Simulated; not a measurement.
# Ta3Se: one candidate structure, part 3 of 3

Where does Ta3Se go from the start given, anti-AlF3 type (R-3c, No. 167)?

DFT PBE, scalar-relativistic, plane waves, PAW.

## 4. Rough relaxation on the coarse mesh

input.yaml reads:

```yaml
crystal:
  lattice:
    - [3.0143374062, 1.7403285129, 4.9532828383]
    - [-3.0143374062, 1.7403285129, 4.9532828383]
    - [0.0, -3.4806570258, 4.9532828383]
  atoms:
    - { symbol: Ta, position: [0.5169862783, 0.9830137217, 0.25] }
    - { symbol: Ta, position: [0.25, 0.5169862783, 0.9830137217] }
    - { symbol: Ta, position: [0.9830137217, 0.25, 0.5169862783] }
    - { symbol: Ta, position: [0.4830137217, 0.0169862783, 0.75] }
    - { symbol: Ta, position: [0.75, 0.4830137217, 0.0169862783] }
    - { symbol: Ta, position: [0.0169862783, 0.75, 0.4830137217] }
    - { symbol: Se, position: [0.0, 0.0, 0.0] }
    - { symbol: Se, position: [0.5, 0.5, 0.5] }
basis:
  ecutwfc: 420
kpoints:
  mp_grid: { grid: [6, 6, 6] }
hamiltonian:
  xc: pbe
scf:
  occupations: { method: gaussian, width: 0.1 }
  lower_state_search: "off"
output:
  forces: true
  stress: true
  eigenvalues: true
relax:
  adjacent_minimum: "off"
  f_tol: 0.04
  max_steps: 70
  cell: { stress_tol: 0.4 }
```

Log, cut to the lines that bear on the results:

```text
Warning: RAYON_NUM_THREADS=1 ignored (pool sized by the plan → 1); use --threads N
[...]
Pseudopotentials: kind: paw
Pseudopotential: Ta, paw, valence charge 13, recommended cutoff 420 eV (normal), Ta.paw
Pseudopotential: Se, paw, valence charge 16, recommended cutoff 420 eV (normal), Se.paw
Functional definition: PBE
[...]
Crystal: 8 atoms, lattice volume = 155.908 Å³
[...]
    - { symbol: Ta, position: [0.2500000000000001, 0.5169862783000001, 0.9830137216999999] }
    - { symbol: Ta, position: [0.9830137217000001, 0.25, 0.5169862783000001] }
    - { symbol: Ta, position: [0.4830137217, 0.01698627829999999, 0.75] }
    - { symbol: Ta, position: [0.75, 0.48301372169999995, 0.01698627829999999] }
    - { symbol: Ta, position: [0.01698627829999988, 0.75, 0.48301372169999995] }
    - { symbol: Se, position: [0.0, 0.0, 0.0] }
    - { symbol: Se, position: [0.49999999999999994, 0.49999999999999994, 0.49999999999999994] }
```

Run time: 34 s. Hardware: 1 thread of an Arm CPU, shared host; peak memory 0.57 GiB.

Step by step:

```csv
step,energy from step 1 (eV/cell),largest force component (eV/Å),pressure (GPa),volume (Å³)
1,0.0000,0.0056,0.01,155.91
2,0.0000,0.0056,0.01,155.91
```

Step 1 is the start. Step 2 repeats the geometry before it on a plane-wave basis chosen anew for that cell, so its energy need not be comparable with the rows above.

Lengths and angles in the start's conventional setting:

|  | before | after | change |
| --- | --- | --- | --- |
| a (Å) | 6.029 | 6.029 | 0.0 % |
| b (Å) | 6.029 | 6.029 | 0.0 % |
| c (Å) | 14.860 | 14.860 | 0.0 % |
| volume (Å³/atom) | 19.49 | 19.49 | 0.0 % |
| shortest distance (Å) | 2.556 | 2.556 | 0.0 % |
| space group (0.01 Å) | R-3c | R-3c | same |

The run keeps the 12 symmetry operations of the start, so it could not have lowered the symmetry.

## 5. Relaxing cell and atoms

input.yaml reads:

```yaml
crystal:
  lattice:
    - [3.0143374062, 1.7403285129, 4.9532828383]
    - [-3.0143374062, 1.7403285129, 4.9532828383]
    - [0.0, -3.4806570258, 4.9532828383]
  atoms:
    - { symbol: Ta, position: [0.0169862783, 0.4830137217, 0.75] }
    - { symbol: Ta, position: [0.75, 0.0169862783, 0.4830137217] }
    - { symbol: Ta, position: [0.4830137217, 0.75, 0.0169862783] }
    - { symbol: Ta, position: [0.9830137217, 0.5169862783, 0.25] }
    - { symbol: Ta, position: [0.25, 0.9830137217, 0.5169862783] }
    - { symbol: Ta, position: [0.5169862783, 0.25, 0.9830137217] }
    - { symbol: Se, position: [0.5, 0.5, 0.5] }
    - { symbol: Se, position: [0.0, 0.0, 0.0] }
basis:
  ecutwfc: 420
kpoints:
  mp_grid: { grid: [9, 9, 9] }
hamiltonian:
  xc: pbe
scf:
  occupations: { method: gaussian, width: 0.1 }
output:
  forces: true
  stress: true
  eigenvalues: true
relax:
  adjacent_minimum: "off"
  f_tol: 0.01
  max_steps: 80
  cell: { stress_tol: 0.05 }
```

Log, cut to the lines that bear on the results:

```text
Warning: RAYON_NUM_THREADS=1 ignored (pool sized by the plan → 1); use --threads N
[...]
[... 4 set-up lines as earlier in the session ...]
[...]
Crystal: 8 atoms, lattice volume = 155.908 Å³
[...]
    - { symbol: Ta, position: [0.75, 0.01698627829999988, 0.48301372169999995] }
    - { symbol: Ta, position: [0.48301372169999995, 0.75, 0.01698627829999999] }
    - { symbol: Ta, position: [0.9830137217, 0.5169862783, 0.2500000000000001] }
    - { symbol: Ta, position: [0.25, 0.9830137217000001, 0.5169862783000001] }
    - { symbol: Ta, position: [0.5169862783000001, 0.2500000000000001, 0.9830137216999999] }
    - { symbol: Se, position: [0.49999999999999994, 0.49999999999999994, 0.49999999999999994] }
    - { symbol: Se, position: [0.0, 0.0, 0.0] }
```

It took 91 s on 1 thread of an Arm CPU, shared host; peak memory 0.85 GiB.

The steps of the relaxation:

| step | E - E(step 1) (eV/cell) | largest force component (eV/Å) | pressure (GPa) | volume (Å³) |
| --- | --- | --- | --- | --- |
| 1 | 0.0000 | 0.0048 | 0.02 | 155.91 |
| 2 | 0.0000 | 0.0048 | 0.02 | 155.91 |

Step 1 is the start. Step 2 repeats the geometry before it on a plane-wave basis chosen anew for that cell, so its energy need not be comparable with the rows above.

Lengths and angles in the start's conventional setting:

|  | before | after | change |
| --- | --- | --- | --- |
| a (Å) | 6.029 | 6.029 | 0.0 % |
| b (Å) | 6.029 | 6.029 | 0.0 % |
| c (Å) | 14.860 | 14.860 | 0.0 % |
| volume (Å³/atom) | 19.49 | 19.49 | 0.0 % |
| shortest distance (Å) | 2.556 | 2.556 | 0.0 % |
| space group (0.01 Å) | R-3c | R-3c | same |

The run keeps the 12 symmetry operations of the start, so it could not have lowered the symmetry.

## 6. Results

This closing draws on all 3 parts. Changes of volume or cell count from the first structure of part 1.

Formation energies count from the elements, computed with the same settings in runs not shown here.

| quantity | value |
| --- | --- |
| cell (conventional) | a = 6.029 Å, b = 6.029 Å, c = 14.860 Å, α = 90.00°, β = 90.00°, γ = 120.00° |
| space group | R-3c (No. 167) |
| volume | 19.49 Å³/atom |
| gap on the mesh | none (metal) |
| formation energy from the elements | +0.271 eV/atom |

The space group stayed R-3c, and from the first guess the volume went from 20.82 to 19.49 Å³/atom. The formation energy of +0.27 eV/atom is positive, so the elements lie lower than this structure; another structure of the compound can lie lower. Spin-orbit coupling is left out for Ta.
